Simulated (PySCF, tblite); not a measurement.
# C₇H₁₁GeN: geometry, infrared bands and NMR shifts

Aim: predict the infrared bands and NMR shifts of C₇H₁₁GeN (`N#C[C@@]1([CH2][GeH3])C[C@@H]2C[C@@H]21`).

Computed with tblite 0.8.0 and PySCF 2.14.0, with density-fitted response routines of our own, on a single molecule in the gas phase. Atoms count from 0, in the outputs and in this text.

### 1 Starting geometry

20 atoms, charge 0, multiplicity 1; geometry from: force field or distance geometry start.

Bonds of the start (Å): N0–C1 1.16, C1–C2 1.43, C2–C3 1.51, C3–Ge4 1.94, C2–C5 1.51, C5–C6 1.50, C6–C7 1.50, C7–C8 1.50, C8–C2 1.51, C8–C6 1.49, C3–H9 1.09, C3–H10 1.12, Ge4–H11 1.55, Ge4–H12 1.55, Ge4–H13 1.56, C5–H14 1.11, C5–H15 1.12, C6–H16 1.10, C7–H17 1.09, C7–H18 1.09, C8–H19 1.10.

### 2 Relaxing the molecule with GFN2-xTB

Job settings and geometry (Å):

```
{"job": {"kind": "relax", "xc": "GFN2-xTB", "basis": "xTB"}, "charge": 0, "multiplicity": 1}
N      0.640000    -1.687400     2.553300
C      0.321500    -1.188900     1.553100
C     -0.047000    -0.589800     0.303600
C      1.089000    -0.467300    -0.683300
Ge     2.523100     0.605700     0.057700
C     -1.334300    -1.177100    -0.221000
C     -2.045200     0.132200    -0.038900
C     -1.493000     1.314800    -0.782100
C     -0.747000     0.741900     0.382700
H      0.727300    -0.083900    -1.641700
H      1.445700    -1.521000    -0.844100
H      2.814000     0.043900     1.474900
H      2.166900     2.118000     0.087300
H      3.793200     0.313000    -0.805400
H     -1.280300    -1.546500    -1.263300
H     -1.723800    -1.948400     0.484800
H     -2.958600     0.213100     0.566900
H     -2.022800     2.255100    -0.607900
H     -1.222800     1.087300    -1.818300
H     -0.651100     1.396000     1.261400
```

The run is started by

```
> OMP_NUM_THREADS=1 python probes_run.py task.json out
```

The driver reads the jobs from task.json and runs them one after another.

**Question.** This job is followed by: GFN2-xTB harmonic vibrations, gas phase; GIAO PBE0/pcSseg-1 NMR shielding, non-relativistic, gas phase. What will the session give for the following? strongest single infrared mode (GFN2-xTB); zero-point energy (GFN2-xTB); 13C shifts against TMS (PBE0/pcSseg-1); 1H shifts against TMS (PBE0/pcSseg-1, means over atoms taken as alike); 15N shifts against NH3 (PBE0/pcSseg-1); 73Ge shifts against GeMe4 (PBE0/pcSseg-1); surface potential, least and greatest.

As calculated:

| quantity | value |
| --- | --- |
| strongest single infrared mode (GFN2-xTB) | 2084 cm⁻¹, 455 km/mol |
| zero-point energy (GFN2-xTB) | 95.9 kcal/mol |
| 13C shifts against TMS (PBE0/pcSseg-1) | 130.3, 41.2, 30.9, 21.7, 18.8, 13.5, 12.0 ppm |
| 1H shifts against TMS (PBE0/pcSseg-1, means over atoms taken as alike) | 3.60, 2.71, 1.83, 1.67, 1.41, 1.13, 1.09, 0.82, 0.48 ppm |
| 15N shifts against NH3 (PBE0/pcSseg-1) | 297.8 ppm |
| 73Ge shifts against GeMe4 (PBE0/pcSseg-1) | -257 ppm |
| surface potential, least and greatest | -1.81 V and 1.12 V |

In words: The optimisation took 84 steps and gained 0.700 eV; among the close pairs (by a distance rule), Ge4–H13 changed most, from 1.563 to 1.495 Å. No mode is imaginary among the 54: a minimum at this level. The strongest single mode, at 2084 cm⁻¹, moves mainly H12 and H13. GFN2-xTB is a fitted tight-binding method: band positions and strengths are rough. Its intensities can rank the bands wrongly. At PBE0/pcSseg-1: The widest tensor belongs to N0: span 464 ppm, with a paramagnetic part of -372 ppm. Spin-orbit coupling is left out, which matters for shieldings and couplings at and beside the heavy atoms.

Wall-clock times with 20 atoms in the input: PBE0/pcSseg-1 NMR shielding in PySCF, 66 s, on one thread of Arm Neoverse V2. The times give a sense of scale. The hosts were shared, so the times are rough.
